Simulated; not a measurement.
# In4Se4 sheet: levels of theory, part 2 of 2

Aim: for In4Se4 sheet, compare levels of theory; the runs are relaxing the atoms and single point.

unnamed code; DFT LDA, scalar-relativistic, plane waves, PAW, and further levels as typed in the inputs. The steps go on from the part before.

**4. Single point: r2SCAN**

It takes the final geometry of step 2.

File input.yaml:

```yaml
crystal:
  lattice:
    - [4.0, 0.0, 0.0]
    - [-2.0, 3.4987426313, 0.0]
    - [0.0, 0.0, 51.2000000031]
  atoms:
    - { symbol: Se, position: [0.3310833681, 0.6621667362, 0.1800517203] }
    - { symbol: In, position: [-0.0010402596, -0.0020805191, 0.2041918741] }
    - { symbol: In, position: [-0.0008880853, -0.0017761705, 0.2577696582] }
    - { symbol: Se, position: [0.3311817804, 0.6623635608, 0.2820029879] }
    - { symbol: Se, position: [0.0010107911, 0.0020215823, 0.3371542289] }
    - { symbol: In, position: [0.6688871599, 0.3377743199, 0.3613697455] }
    - { symbol: In, position: [0.6688171206, 0.3376342413, 0.4149398456] }
    - { symbol: Se, position: [0.0009481246, 0.0018962491, 0.4390824394] }
  periodic: [true, true, false]
scf:
  occupations: { method: gaussian, width: 0.01 }
  n_extra_bands: 6
output:
  eigenvalues: true
  eigenstates: { kpoints: [[0.0, 0.0, 0.0]], top_band: c3, e_range: [-3, 4] }
kpoints:
  mp_grid: { grid: [10, 10, 1] }
hamiltonian:
  xc: r2scan
```

Launch:

```bash
$ dft run input.yaml --threads 8 --pin off --max-ram 24576MiB --backend cpu --events-out ev --progress --plain --runs-dir out
```

What it wrote, shortened:

```text
Warning: RAYON_NUM_THREADS=8 ignored (pool sized by the plan → 8); use --threads N
scf.n_extra_bands = 6 over 58 filled bands (N_el = 116.0): the run solves 64 bands
[...]
Pseudopotentials: kind: paw
Pseudopotential: Se, paw, valence charge 16, recommended cutoff 500 eV (meta_gga), Se.paw
Pseudopotential: In, paw, valence charge 13, recommended cutoff 500 eV (meta_gga), In.paw
Functional definition: r2SCAN
[...]
Crystal: 8 atoms, lattice volume = 716.542 Å³
Basis set: ecut = 500 eV, 18329 PW (Γ), exchange–correlation on 120×120×1500 points (64 copies of the dense FFT grid, shifted against one another)
Bands: 64, of which v1, the nominal top of the filled ones, is band 58 counted from 1 (57 counted from 0)
Symmetry: 2 space group operations
Space group: Cm (ITA 8), of the structure as read, at distance tolerance 8.9e-5 Å
k-points: 31 of 100 (time reversal used)
[...]
SCF iter   1: F=—  HF=-44365.055869 eV  |F-HF|=—  |Δ(HF+E_count)|=         —  Δρ=3.26e-3  dr2=7.86e-2  dr2_τ=3.36e-2  ethr=1.77e-3  ⟨swp⟩=10.9  Hψ=10299  notcnv=0
[...]
SCF iter   9: F=-44365.085572 eV  HF=-44365.085571 eV  |F-HF|=1.61e-7  |Δ(HF+E_count)|=   5.82e-7  Δρ=4.27e-6  dr2=9.57e-8  dr2_τ=7.22e-9  ethr=8.62e-11  ⟨swp⟩=12.8  Hψ=9347  notcnv=0
[...]
NSCF: frozen V_eff on 1 k-points
SCF converged after 9 iterations
Free energy (F): -44365.085572 eV
[...]
E sigma→0 (E₀):  -44365.085572 eV
Fermi energy:    -5.070227 eV
[...]
--- Band table (eV; the first three rows and the last of 31) ---
[...]
```

Wall time 61 s (8 threads of Arm Neoverse V1, shared host); peak memory 4.3 GiB.

**5. Single point: HSE06, mesh 6×6×1**

It takes the final geometry of step 2.

input.yaml: that of step 4 with these lines changed.

```diff
@@ -21,5 +21,9 @@
   eigenstates: { kpoints: [[0.0, 0.0, 0.0]], top_band: c3, e_range: [-3, 4] }
+  write_density: true
+  write_potential: true
+  elf: true
+  volumetric_format: npy
 kpoints:
-  mp_grid: { grid: [10, 10, 1] }
+  mp_grid: { grid: [6, 6, 1] }
 hamiltonian:
-  xc: r2scan
+  xc: hse06
```

Launch:

```bash
$ dft run input.yaml --threads 8 --pin off --max-ram 24576MiB --backend cpu --events-out ev --progress --plain --runs-dir out
```

What it wrote:

```text
Warning: RAYON_NUM_THREADS=8 ignored (pool sized by the plan → 8); use --threads N
scf.n_extra_bands = 6 over 58 filled bands (N_el = 116.0): the run solves 64 bands
[... 4 set-up lines as earlier in the session ...]
Functional definition: HSE06
  parameter a = 0.25
  parameter omega = 0.11/bohr
  exchange = pbe_x - a*pbe_x_sr(omega) + a*exact_x_sr(omega)
  correlation = pbe_c
Crystal: 8 atoms, lattice volume = 716.542 Å³
Basis set: ecut = 420 eV, 14079 PW (Γ)
Bands: 64, of which v1, the nominal top of the filled ones, is band 58 counted from 1 (57 counted from 0)
[... 2 set-up lines as earlier in the session ...]
k-points: 13 of 36 (time reversal used)
[... 9 set-up lines as earlier in the session ...]
Functional: x = pbe(κ = 0.804, μ = 0.2195149727645171), c = pbe(β = 0.06672455060314922), warm-up for x = pbe(κ = 0.804, μ = 0.2195149727645171) + 0.25 (exact − pbe) at short range (hse, ω = 0.20786987370883472 Å⁻¹), c = pbe(β = 0.06672455060314922); HSE06 as pw.x's `hse` composes it (authors' and Libxc's form: `xc: wpbeh`)
SCF iter   1: F=—  HF=-44271.665248 eV  |F-HF|=—  |Δ(HF+E_count)|=         —  Δρ=1.31e-3  dr2=6.22e-2  ethr=1.77e-3  ⟨swp⟩=9.2  Hψ=3447  notcnv=0
preconditioner: auto → none  [insulator: Δε(μ)=1.014 eV  Ē_g=12.870 eV  σ=0.010 eV  W_gap=1.00  n_scr=122 (ndim 8)  ℏωp=12.1 eV  f_vac=0.676  D(μ)=0.00/eV (n_scr^D=0)]
SCF iter   2: F=—  HF=-44271.716615 eV  |F-HF|=—  |Δ(HF+E_count)|=   5.14e-2  Δρ=2.03e-3  dr2=4.86e-1  ethr=5.36e-5  ⟨swp⟩=7.2  Hψ=2651  notcnv=0  defer=36
SCF iter   3: F=—  HF=-44271.665446 eV  |F-HF|=—  |Δ(HF+E_count)|=   5.12e-2  Δρ=6.41e-4  dr2=3.64e-2  ethr=5.36e-5  ⟨swp⟩=6.8  Hψ=2323  notcnv=0  defer=38
iter 4 solved again at ethr=4.43e-7 eV; its pass at ethr=3.14e-5 eV (dr2=5.14e-4 eV) is discarded
SCF iter   4: F=—  HF=-44271.661493 eV  |F-HF|=—  |Δ(HF+E_count)|=   3.95e-3  Δρ=2.35e-4  dr2=6.11e-4  ethr=4.43e-7  ⟨swp⟩=6.4  Hψ=4517  notcnv=0  defer=15
SCF iter   5: F=—  HF=-44271.661709 eV  |F-HF|=—  |Δ(HF+E_count)|=   2.15e-4  Δρ=1.26e-4  dr2=6.08e-4  ethr=4.43e-7  ⟨swp⟩=6.8  Hψ=2155  notcnv=0  defer=12
SCF iter   6: F=—  HF=-44271.661845 eV  |F-HF|=—  |Δ(HF+E_count)|=   1.37e-4  Δρ=1.05e-4  dr2=1.18e-3  ethr=4.43e-7  ⟨swp⟩=6.5  Hψ=2094  notcnv=0  defer=32
SCF iter   7: F=-44271.661802 eV  HF=-44271.661794 eV  |F-HF|=7.99e-6  |Δ(HF+E_count)|=   5.09e-5  Δρ=3.47e-5  dr2=8.36e-6  ethr=4.43e-7  ⟨swp⟩=4.4  Hψ=1817  notcnv=0  defer=52
SCF 1 stopped early in 7 iterations: F = -44271.661802 eV  dr2 = 8.36e-6
Initial density: handed on by an earlier stage of this run
Initial wavefunctions: those handed on with the density
Functional: x = pbe(κ = 0.804, μ = 0.2195149727645171) + 0.25 (exact − pbe) at short range (hse, ω = 0.20786987370883472 Å⁻¹), c = pbe(β = 0.06672455060314922); HSE06 as pw.x's `hse` composes it (authors' and Libxc's form: `xc: wpbeh`)
Exchange kernel: α = 0.2500, screened, ω = 0.2079 Å⁻¹, Wigner–Seitz truncation, v(0) = 1046.7903 eV·Å³, q-mesh 6×6×1, nearest image of the exchange supercell L = 24.00 Å, pair-density grid 20×20×225, without the augmentation charges, whose exchange is taken in its separable form by FFT convolution over the k-point mesh (sized by the pseudopotential files, 24×24×360 at the most), smooth part of the exact exchange by density-matrix convolution
Frozen-core exchange: fock
SCF iter   1: F=—  HF=-44293.803450 eV  |F-HF|=—  |Δ(HF+E_count)|=         —  Δρ=3.00e-3  dr2=7.03e-2  ethr=7.21e-8  ⟨swp⟩=14.6  Hψ=5084  notcnv=0
preconditioner: auto → none  [insulator: Δε(μ)=1.673 eV  Ē_g=14.763 eV  σ=0.010 eV  W_gap=1.00  n_scr=122 (ndim 8)  ℏωp=12.1 eV  f_vac=0.675  D(μ)=0.00/eV (n_scr^D=0)]
SCF iter   2: F=—  HF=-44293.783810 eV  |F-HF|=—  |Δ(HF+E_count)|=   1.96e-2  Δρ=1.56e-3  dr2=7.73e-2  ethr=7.21e-8  ⟨swp⟩=6.7  Hψ=4261  notcnv=0  defer=6
SCF iter   3: F=—  HF=-44293.775066 eV  |F-HF|=—  |Δ(HF+E_count)|=   8.74e-3  Δρ=8.02e-4  dr2=2.38e-2  ethr=7.21e-8  ⟨swp⟩=7.2  Hψ=4190  notcnv=0  defer=8
SCF iter   4: F=—  HF=-44293.771979 eV  |F-HF|=—  |Δ(HF+E_count)|=   3.09e-3  Δρ=3.73e-4  dr2=5.01e-3  ethr=7.21e-8  ⟨swp⟩=6.1  Hψ=3464  notcnv=0  defer=2
SCF iter   5: F=—  HF=-44293.803492 eV  |F-HF|=—  |Δ(HF+E_count)|=   3.15e-2  Δρ=5.17e-4  dr2=4.20e-3  ethr=7.21e-8  ⟨swp⟩=6.3  Hψ=3673  notcnv=0  defer=4
SCF iter   6: F=—  HF=-44293.804861 eV  |F-HF|=—  |Δ(HF+E_count)|=   1.37e-3  Δρ=3.20e-4  dr2=1.67e-2  ethr=7.21e-8  ⟨swp⟩=6.6  Hψ=3498  notcnv=0  defer=19  recentre
SCF iter   7: F=—  HF=-44293.802931 eV  |F-HF|=—  |Δ(HF+E_count)|=   1.93e-3  Δρ=2.39e-4  dr2=1.10e-3  ethr=7.21e-8  ⟨swp⟩=6.1  Hψ=3290  notcnv=0
SCF iter   8: F=—  HF=-44293.802768 eV  |F-HF|=—  |Δ(HF+E_count)|=   1.62e-4  Δρ=5.55e-5  dr2=1.33e-4  ethr=7.21e-8  ⟨swp⟩=4.4  Hψ=2406  notcnv=0
SCF iter   9: F=—  HF=-44293.803393 eV  |F-HF|=—  |Δ(HF+E_count)|=   6.24e-4  Δρ=6.64e-5  dr2=4.62e-5  ethr=4.67e-8  ⟨swp⟩=5.1  Hψ=2572  notcnv=0
SCF iter  10: F=-44293.803381 eV  HF=-44293.803383 eV  |F-HF|=1.66e-6  |Δ(HF+E_count)|=   9.94e-6  Δρ=1.09e-5  dr2=4.93e-6  ethr=3.73e-8  ⟨swp⟩=3.0  Hψ=1654  notcnv=0
SCF 2 stopped early in 10 iterations: F = -44293.803381 eV  dr2 = 4.93e-6
hybrid outer 1: dexx = +3.598e-2 eV, tail = 2.07e-4 eV
Exchange kernel: α = 0.2500, screened, ω = 0.2079 Å⁻¹, Wigner–Seitz truncation, v(0) = 1046.7903 eV·Å³, q-mesh 6×6×1, nearest image of the exchange supercell L = 24.00 Å, pair-density grid 20×20×225, without the augmentation charges, whose exchange is taken in its separable form by FFT convolution over the k-point mesh (sized by the pseudopotential files, 24×24×360 at the most), smooth part of the exact exchange by density-matrix convolution
Frozen-core exchange: fock
SCF iter   1: F=—  HF=-44293.803501 eV  |F-HF|=—  |Δ(HF+E_count)|=         —  Δρ=2.69e-5  dr2=4.19e-6  ethr=8.93e-7  ⟨swp⟩=6.2  Hψ=1796  notcnv=0
preconditioner: auto → none  [insulator: Δε(μ)=1.719 eV  Ē_g=14.750 eV  σ=0.010 eV  W_gap=1.00  n_scr=122 (ndim 8)  ℏωp=12.1 eV  f_vac=0.676  D(μ)=0.00/eV (n_scr^D=0)]
SCF iter   2: F=—  HF=-44293.803507 eV  |F-HF|=—  |Δ(HF+E_count)|=   6.12e-6  Δρ=1.79e-5  dr2=8.99e-6  ethr=3.38e-9  ⟨swp⟩=4.6  Hψ=3033  notcnv=0
SCF iter   3: F=—  HF=-44293.803506 eV  |F-HF|=—  |Δ(HF+E_count)|=   8.45e-7  Δρ=1.04e-5  dr2=3.98e-6  ethr=3.38e-9  ⟨swp⟩=4.7  Hψ=2028  notcnv=0
iter 4 solved again at ethr=1.10e-10 eV; its pass at ethr=3.20e-9 eV (dr2=1.27e-7 eV) is discarded
SCF iter   4: F=—  HF=-44293.803506 eV  |F-HF|=—  |Δ(HF+E_count)|=   5.73e-7  Δρ=5.16e-6  dr2=3.81e-7  ethr=1.10e-10  ⟨swp⟩=4.7  Hψ=3632  notcnv=0
eigensolver tolerance schedule: the retry pair's looser diagonalisation over-reported the residual by 0.15 of it (diagonalisation noise at 0.15 of the residual, at the tolerance the schedule requests for it); recorded, not acted on — ethr = c·dr2/N_el stays at c = 1.0e-1
SCF iter   5: F=—  HF=-44293.803508 eV  |F-HF|=—  |Δ(HF+E_count)|=   1.89e-6  Δρ=5.44e-6  dr2=2.66e-7  ethr=9.57e-11  ⟨swp⟩=5.7  Hψ=3409  notcnv=0  defer=12
SCF iter   6: F=-44293.803507 eV  HF=-44293.803508 eV  |F-HF|=7.35e-9  |Δ(HF+E_count)|=   6.80e-8  Δρ=8.50e-7  dr2=1.20e-8  ethr=9.57e-11  ⟨swp⟩=4.0  Hψ=1875  notcnv=0
SCF 3 converged in 6 iterations: F = -44293.803507 eV  dr2 = 1.20e-8
hybrid outer 2: dexx = +2.309e-6 eV, tail = 1.16e-7 eV, Δε = 2.32e-3 eV (about 1.00e-4 eV left of the loop's levels)
NSCF: frozen V_eff on 1 k-points
WARN: The output density's exchange-correlation potential varies sharply where the density is thin. Do not read a vacuum level from v_tot or v_xc, or from such a field of the output density. On a cell that repeats whose density bears no net charge and no dipole along the vacuum's axis use v_es (v_loc + v_h of the components); under efield.dipole_correction with no amplitude use v_es + v_field, which holds any external_charges[].barrier, or the levels of the report's work_function block, which leave it out; under a non-zero efield.amplitude the vacuum is tilted and has no level; on a cell that repeats and bears such a dipole with no correction it is tilted too, and efield.dipole_correction with no amplitude gives each side of its ramp a level where efield: is served; in a cell that repeats whose density bears a net charge (total_charge, or a fill off its count) it is curved and has none; of a slab under crystal.periodic whose density bears no net charge use v_es, which has a level on each side, short of where the two are joined; of another it falls or rises all the way out and has none; of a slab beside external_charges read slab_vacuum_level instead, which it has where they leave it neutral. The grid or the basis barely resolves most such structure, and the values can differ between equally converged runs; as a rule a tighter scf.convergence.dr2_threshold does not remove it. Where the density itself ripples (under the LDA too) a higher basis.ecutwfc lessens it. The files hold the spikes' plane waves up to the density's cutoff. Files: v_tot_of_output_density and the like, and their columns of v_z.tsv (output.write_potential); v_xc_of_output_density and the like, and their columns of v_comp_z.tsv (output.write_potential_components). Measured: with its Gaussian average of σ = 0.25 Å subtracted twice, the exchange-correlation potential is over 0.1 eV at 1591 of the grid points where the equally averaged density (valence and model cores) is under 1e-3 e/Å³, and 1.39 eV at the most among them, at an averaged density of 1.7e-4 e/Å³. The input density's (outcome.potential() and, of a run that writes arrays, v_tot and v_xc) is over 0.1 eV, so measured, at 1592 points of its own thin density, 1.39 eV at the most. See output.write_potential in the manual, Limitations
hybrid SCF converged: 2 outer / 16 inner (+7 warm-up), last move |dexx| = 2.31e-6 eV, tail = 1.16e-7 eV
Stability not checked: this state was not tested for a lower state beside it, because the functional holds exact exchange (a hybrid, or Hartree-Fock), whose exchange loop this test does not read (fock_operator; see scf.lower_state_search)
Free energy (F): -44293.803508 eV
Frozen-core exchange: fock
Harris-Foulkes:  -44293.803508 eV  (|F-HF|=7.35e-9)
Internal energy: -44293.803508 eV  (E = F + TS)
E sigma→0 (E₀):  -44293.803508 eV
Fermi energy:    -5.149011 eV
--- Per-component energies (eV) ---
  E_band       = -3571.499900
  E_kinetic    = 1445.499362
  E_local      = -669519.802031  (includes V_loc(G=0)·N_el)
  E_nonlocal   = -915.767351
  E_hartree    = 333421.865821
  E_xc         = -1018.124906
  E_vxc        = -631.495776  (∫ρ·V_xc dr)
  E_exx        = -402.593030  (= α·E_x^exact, valence–valence)
  E_paw        = -24142.217405  (= ΣΔE_a)
  E_vpaw       = 11.536033  (= ΣTr[D̂ρ^β])
  E_aug_tail   = -0.002287  (compensation charges beyond the density's cutoff)
  E_ewald      = 316839.577323
  E_core_change = -2.239005  (= ΣΔE_core)
  E_smearing   = -0.000000  (= −TS)
  E_closure    = -0.000000  (closes the sum)
  Σ components = -44293.803508   (vs F -44293.803508, Δ=2.91e-11)
--- Band table (eV; the first three rows and the last of 13) ---
  k-point 0: bands = ["-56.9617", "-56.9615", "-56.9525", "-56.9523", "-56.9296", "-56.9272", "-56.9263", "-56.9261", "-56.9228", "-56.9226", "-56.9219", "-56.9194", "-56.9150", "-56.9077", "-56.8896", "-56.8873", "-56.8857", "-56.8833", "-56.8735", "-56.8694", "-22.3400", "-22.3380", "-22.1301", "-22.1285", "-22.1279", "-22.1264", "-22.0294", "-22.0280", "-22.0264", "-22.0250", "-22.0149", "-22.0145", "-22.0136", "-22.0132", "-21.8048", "-21.8040", "-21.8035", "-21.8028", "-21.7728", "-21.7692", "-20.5973", "-20.3295", "-20.2723", "-20.0831", "-12.5416", "-12.2586", "-10.0483", "-9.3740", "-7.3618", "-7.2901", "-7.1714", "-7.1401", "-7.1096", "-7.0787", "-7.0337", "-6.9813", "-6.8806", "-6.0087", "-4.2893", "-3.5670", "-2.8622", "-2.8042", "-0.7041", "-0.6358"]
  k-point 1: bands = ["-56.9616", "-56.9615", "-56.9524", "-56.9523", "-56.9296", "-56.9271", "-56.9263", "-56.9261", "-56.9228", "-56.9226", "-56.9219", "-56.9194", "-56.9150", "-56.9077", "-56.8896", "-56.8873", "-56.8857", "-56.8833", "-56.8735", "-56.8694", "-22.3395", "-22.3374", "-22.2059", "-22.2000", "-22.1247", "-22.1231", "-22.1178", "-22.1119", "-22.0216", "-22.0202", "-22.0078", "-22.0064", "-22.0007", "-21.9994", "-21.8441", "-21.8415", "-21.8074", "-21.8061", "-21.7069", "-21.7055", "-20.3013", "-20.0533", "-20.0016", "-19.8305", "-12.3559", "-12.1733", "-10.0485", "-9.8577", "-8.7190", "-8.4395", "-8.3412", "-7.8911", "-7.6594", "-7.4348", "-7.3915", "-7.2423", "-6.5870", "-6.0599", "-3.1255", "-2.8875", "-2.2344", "-2.1123", "-1.2639", "-1.2165"]
  k-point 2: bands = ["-56.9615", "-56.9614", "-56.9524", "-56.9522", "-56.9296", "-56.9271", "-56.9262", "-56.9261", "-56.9227", "-56.9226", "-56.9219", "-56.9194", "-56.9149", "-56.9077", "-56.8896", "-56.8873", "-56.8857", "-56.8833", "-56.8735", "-56.8694", "-22.3854", "-22.3804", "-22.2729", "-22.2689", "-22.2486", "-22.2414", "-22.1235", "-22.1219", "-22.0353", "-22.0339", "-21.9706", "-21.9692", "-21.9673", "-21.9659", "-21.8665", "-21.8645", "-21.8122", "-21.8110", "-21.6487", "-21.6475", "-19.6507", "-19.4562", "-19.4137", "-19.2990", "-12.4218", "-12.3050", "-11.2448", "-11.0379", "-9.9221", "-9.3665", "-8.7354", "-8.2458", "-8.0203", "-7.9912", "-7.9217", "-7.7276", "-6.9619", "-6.7602", "-3.4336", "-3.1604", "-2.9393", "-2.6895", "-1.1353", "-1.0103"]
  k-point 12: bands = ["-56.9616", "-56.9613", "-56.9524", "-56.9521", "-56.9296", "-56.9272", "-56.9263", "-56.9260", "-56.9228", "-56.9225", "-56.9219", "-56.9194", "-56.9149", "-56.9076", "-56.8896", "-56.8873", "-56.8857", "-56.8833", "-56.8734", "-56.8694", "-22.4168", "-22.4119", "-22.2965", "-22.2907", "-22.2757", "-22.2732", "-22.1364", "-22.1349", "-22.0323", "-22.0309", "-21.9623", "-21.9614", "-21.9609", "-21.9602", "-21.8634", "-21.8618", "-21.8208", "-21.8196", "-21.6280", "-21.6268", "-19.2347", "-19.1008", "-19.0585", "-19.0002", "-12.5742", "-12.4941", "-11.6508", "-11.5555", "-9.6424", "-9.4641", "-9.0898", "-9.0509", "-8.8517", "-8.7251", "-8.2995", "-7.8530", "-7.3504", "-7.1397", "-3.1170", "-3.0459", "-2.6234", "-2.4018", "-1.4417", "-1.1932"]
  the weakly bound empty levels are not read free of the cell's end (exact_exchange)
```

It took 8.7 min on 8 threads of Arm Neoverse V1, shared host; peak memory 22 GiB.

The maps below are laid out on this run's own conventional cell (a, b, c = 6.997, 4.000, 51.200 Å).

Density in a lattice plane of the grid's cell (edges 7.00 and 51.20 Å, at 0.000 of the third edge), which holds Se and In.

Values in e/Å³, 12 rows by 6 columns:
```
 0.00  0.00  0.00  0.00  0.00  0.00
 0.00  0.00  0.00  0.00  0.00  0.00
 0.00  0.00  0.00  0.00  0.00  0.00
 0.00  0.00  0.00  0.00  0.00  0.00
 0.00  0.00  0.00  0.00  0.00  0.00
 0.00  0.00  0.00  0.00  0.00  0.00
 0.36  0.12  0.02  0.21 12.28  0.34
31.63  0.29  0.02  0.05  0.09  0.34
 6.98  0.21  0.10  0.06  0.02  0.19
 0.03  0.18  2.24  0.15  0.01  0.03
 0.00  0.00  0.00  0.00  0.00  0.00
 0.00  0.00  0.00  0.00  0.00  0.00
```
Columns run along the first of these edges and rows up along the second, over one cell in 6 and 12 even steps from the bottom left corner. Atoms in the plane (fractional): Se at (0.33, 0.18), In at (1.00, 0.20), In at (1.00, 0.26), Se at (0.33, 0.28), Se at (0.00, 0.34), In at (0.67, 0.36), In at (0.67, 0.41), Se at (0.00, 0.44).

ELF in the same plane.

Values, 12 rows by 6 columns:
```
0.00 0.00 0.00 0.00 0.00 0.00
0.00 0.00 0.00 0.00 0.00 0.00
0.00 0.00 0.00 0.00 0.00 0.00
0.00 0.00 0.00 0.00 0.00 0.00
0.00 0.00 0.00 0.00 0.00 0.00
0.04 0.00 0.00 0.00 0.00 0.00
0.66 0.39 0.02 0.18 0.00 0.21
0.23 0.68 0.01 0.07 0.13 0.76
0.02 0.20 0.34 0.13 0.02 0.23
0.04 0.72 0.83 0.68 0.01 0.03
0.00 0.00 0.00 0.00 0.00 0.00
0.00 0.00 0.00 0.00 0.00 0.00
```
Columns run along the first of these edges and rows up along the second, over one cell in 6 and 12 even steps from the bottom left corner. Atoms in the plane (fractional): Se at (0.33, 0.18), In at (1.00, 0.20), In at (1.00, 0.26), Se at (0.33, 0.28), Se at (0.00, 0.34), In at (0.67, 0.36), In at (0.67, 0.41), Se at (0.00, 0.44).

Both are smooth fields of the valence electrons: close to the nuclei they are not physical.

Maxima of ELF outside the ion cores: 0.89 beside Se, off the lines to its neighbours, 1.0 Å from Se; 0.81 on the Se–In line, 0.9 Å from Se; 0.64 between the atoms, 1.5 Å from In.

**6. Summary of results**

The summary covers parts 1 to 2.

| step | level | k mesh | energy above the lowest (eV) | gap on the mesh (eV) | time |
| --- | --- | --- | --- | --- | --- |
| 2 | LDA | 10×10×1 | 0.000 | 0.76 | 2.7 min |
| 3 | LDA | 10×10×1 | 0.000 | 0.76 | 31 s |
| 4 | r2SCAN | 10×10×1 | n/a | 1.35 | 61 s |
| 5 | HSE06 | 6×6×1 | n/a | 1.72 | 8.7 min |

Energies compare only among runs of one formula, size, charge, level and basis; each such set counts from its lowest member.

**Reading.** The rows set the runs side by side; convergence of the settings was not tested in this session.
